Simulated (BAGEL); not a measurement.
# SiNH3OF (SMILES N[Si](O)F): ROHF/6-31G(d) (density fitting with qzvpp-jkfit, spherical functions)

What is the energy change on altering one bond length of SiNH3OF at ROHF/6-31G* (density fitting with qzvpp-jkfit, spherical functions)? 

The calculation is run with BAGEL 1.2.2.

6 further runs of the same task are left out: 2 that didn't finish, 4 set aside as unsound or not needed.

## 1. The system as given

The species is SiNH3OF (7 atoms), meant as a doublet with charge 0. As SMILES, `N[Si](O)F`. The coordinates come from a PBE0-D4/def2-TZVP relaxation. This is one conformer, not always the lowest.

Bond lengths: N1–Si2 1.703 Å, Si2–O3 1.641 Å, Si2–F4 1.603 Å, N1–H5 1.007 Å, N1–H6 1.007 Å, O3–H7 0.959 Å. Angles: N1–Si2–O3 105.6°, N1–Si2–F4 105.8°, O3–Si2–F4 112.4°, Si2–N1–H5 119.8°, Si2–N1–H6 120.1°, Si2–O3–H7 116.5°, H5–N1–H6 112.0°.

## 2. A single-point energy at ROHF/6-31G(d) (density fitting with qzvpp-jkfit, spherical functions)

File input.json:

```json
{ "bagel" : [

{
  "title" : "molecule",
  "basis" : "6-31gs.json",
  "df_basis" : "qzvpp-jkfit",
  "angstrom" : true,
  "geometry" : [
    { "atom" : "N", "xyz" : [      -0.466100,       1.085300,      -0.071800 ] },
    { "atom" : "Si", "xyz" : [       0.030000,      -0.446900,       0.480400 ] },
    { "atom" : "O", "xyz" : [       1.137400,      -0.972600,      -0.610500 ] },
    { "atom" : "F", "xyz" : [      -1.291300,      -1.355100,       0.497600 ] },
    { "atom" : "H", "xyz" : [       0.224000,       1.777900,      -0.314600 ] },
    { "atom" : "H", "xyz" : [      -1.310200,       1.502200,       0.286400 ] },
    { "atom" : "H", "xyz" : [       1.737400,      -1.658800,      -0.313200 ] }
  ]
},

{ "title" : "rohf", "nopen" : 1 },

{ "title" : "print", "file" : "orbitals.molden", "orbitals" : true }

]}
```

The basis set 6-31G* is read from a file made from the Basis Set Exchange's data (not shown).

The run is started by

```
$ BAGEL_NUM_THREADS=1 BAGEL input.json > input.out
```

The program printed:

```text
* using 1 threads per process

  ===============================================================
  ===============================================================

  *** Geometry ***

  { "atom" : "N", "xyz" : [     -0.880801,      2.050920,     -0.135682 ] },
  { "atom" : "Si", "xyz" : [      0.056692,     -0.844519,      0.907824 ] },
  { "atom" : "O", "xyz" : [      2.149374,     -1.837948,     -1.153678 ] },
  { "atom" : "F", "xyz" : [     -2.440203,     -2.560768,      0.940328 ] },
  { "atom" : "H", "xyz" : [      0.423299,      3.359744,     -0.594508 ] },
  { "atom" : "H", "xyz" : [     -2.475919,      2.838747,      0.541218 ] },
  { "atom" : "H", "xyz" : [      3.283210,     -3.134678,     -0.591862 ] },

  Number of auxiliary basis functions:      413

  Since a DF basis is specified, we compute 2- and 3-index integrals:
    o Being stored without compression. Storage requirement is 0.014 GB

  Number of basis functions:       66
  Number of electrons      :       41

    * METHOD: MOLECULE                             0.13

  *** Open-shell HF ***

  === Nuclear Repulsion ===
   176.1400777151

      * DIIS with orbital gradients will be used.

  === ROHF iteration (6-31gs.json) ===
      0       -519.15724506          0.06111569           0.06
      1       -519.37660191          0.03830622           0.06
      2       -519.45341694          0.02335196           0.06
      3       -519.49754468          0.00123970           0.06
      4       -519.49809260          0.00059416           0.06
      5       -519.49825476          0.00019152           0.06
      6       -519.49828923          0.00005895           0.06
      7       -519.49830595          0.00001851           0.06
      8       -519.49831161          0.00000776           0.06
      9       -519.49831239          0.00000260           0.06
     10       -519.49831256          0.00000081           0.06
     11       -519.49831267          0.00000027           0.06
     12       -519.49831268          0.00000012           0.06
     13       -519.49831269          0.00000006           0.05
     14       -519.49831269          0.00000002           0.06
     15       -519.49831270          0.00000001           0.06
    * SCF iteration converged.

    * S^2 (ROHF) is 0.7500

    * Permanent dipole moment:
           (   -0.645863,    -0.475452,    -0.636556) a.u.

    * METHOD: ROHF                                 1.06

    * METHOD: PRINT                                0.01

  ===============================================================
```

It took 1.4 s on 1 thread of Intel Xeon 6975P-C (Granite Rapids), shared host.

## 3. The distorted shape, same level

File calc.json:

```json
{ "bagel": [

{
  "title": "molecule",
  "basis": "6-31gs.json",
  "df_basis": "qzvpp-jkfit",
  "angstrom": true,
  "geometry": [
    { "atom": "N", "xyz": [      -0.044070,       0.876860,      -0.250892 ] },
    { "atom": "Si", "xyz": [       0.452030,      -0.655340,       0.301308 ] },
    { "atom": "O", "xyz": [       1.559430,      -1.181040,      -0.789592 ] },
    { "atom": "F", "xyz": [      -0.869270,      -1.563540,       0.318508 ] },
    { "atom": "H", "xyz": [       0.646030,       1.569460,      -0.493692 ] },
    { "atom": "H", "xyz": [      -1.310200,       1.502200,       0.286400 ] },
    { "atom": "H", "xyz": [       2.159430,      -1.867240,      -0.492292 ] }
  ]
},

{
  "title": "rohf",
  "nopen": 1
},

{
  "title": "print",
  "file": "orbitals.molden",
  "orbitals": true
}

]}
```

The basis set 6-31G* is read from a file made from the Basis Set Exchange's data (not shown).

The run is started by

```
$ BAGEL_NUM_THREADS=1 BAGEL calc.json > calc.out
```

The program printed:

```text
* using 1 threads per process

  ===============================================================
  ===============================================================

  *** Geometry ***

  { "atom" : "N", "xyz" : [     -0.083280,      1.657025,     -0.474117 ] },
  { "atom" : "Si", "xyz" : [      0.854213,     -1.238413,      0.569390 ] },
  { "atom" : "O", "xyz" : [      2.946896,     -2.231842,     -1.492113 ] },
  { "atom" : "F", "xyz" : [     -1.642682,     -2.954662,      0.601893 ] },
  { "atom" : "H", "xyz" : [      1.220820,      2.965850,     -0.932943 ] },
  { "atom" : "H", "xyz" : [     -2.475919,      2.838747,      0.541218 ] },
  { "atom" : "H", "xyz" : [      4.080731,     -3.528572,     -0.930297 ] },

  Number of auxiliary basis functions:      413

  Since a DF basis is specified, we compute 2- and 3-index integrals:
    o Being stored without compression. Storage requirement is 0.014 GB

  Number of basis functions:       66
  Number of electrons      :       41

    * METHOD: MOLECULE                             0.16

  *** Open-shell HF ***

  === Nuclear Repulsion ===
   174.1119892787

      * DIIS with orbital gradients will be used.

  === ROHF iteration (6-31gs.json) ===
      0       -519.02612192          0.06293003           0.07
      1       -519.24359325          0.04234566           0.07
      2       -519.33171216          0.02804174           0.07
      3       -519.39594910          0.00182735           0.07
      4       -519.39723494          0.00111142           0.07
      5       -519.39771476          0.00033875           0.06
      6       -519.39783099          0.00012755           0.06
      7       -519.39786895          0.00004921           0.06
      8       -519.39787936          0.00002521           0.06
      9       -519.39788108          0.00001117           0.06
     10       -519.39788140          0.00000414           0.07
     11       -519.39788150          0.00000160           0.06
     12       -519.39788138          0.00000077           0.06
     13       -519.39788138          0.00000037           0.07
     14       -519.39788137          0.00000014           0.06
     15       -519.39788138          0.00000007           0.06
     16       -519.39788139          0.00000003           0.07
     17       -519.39788139          0.00000002           0.06
     18       -519.39788139          0.00000001           0.06
    * SCF iteration converged.

    * S^2 (ROHF) is 0.7500

    * Permanent dipole moment:
           (   -0.594683,    -0.508580,    -0.662918) a.u.

    * METHOD: ROHF                                 1.36

    * METHOD: PRINT                                0.01

  ===============================================================
```

Run time: 1.7 s. Hardware: 1 thread of Intel Xeon 6975P-C (Granite Rapids), shared host.

## 4. Summary of results

Level: ROHF/6-31G* (density fitting with qzvpp-jkfit, spherical functions).

| quantity | value |
| --- | --- |
| first shape: total energy | -519.49831 Eh |
| first shape: dipole moment | 2.60 D |
| first shape: ⟨S²⟩ | 0.750 |
| distorted shape: total energy | -519.39788 Eh |
| distorted shape: dipole moment | 2.61 D |
| distorted shape: ⟨S²⟩ | 0.750 |
| energy change with the N1–H6 bond stretched from 1.007 to 1.511 Å | 2.733 eV |

What this shows: With the N1–H6 bond stretched from 1.007 to 1.511 Å the energy rises by 2.73 eV (63 kcal/mol). The first shape isn't relaxed at this level, so the change isn't measured from a minimum.
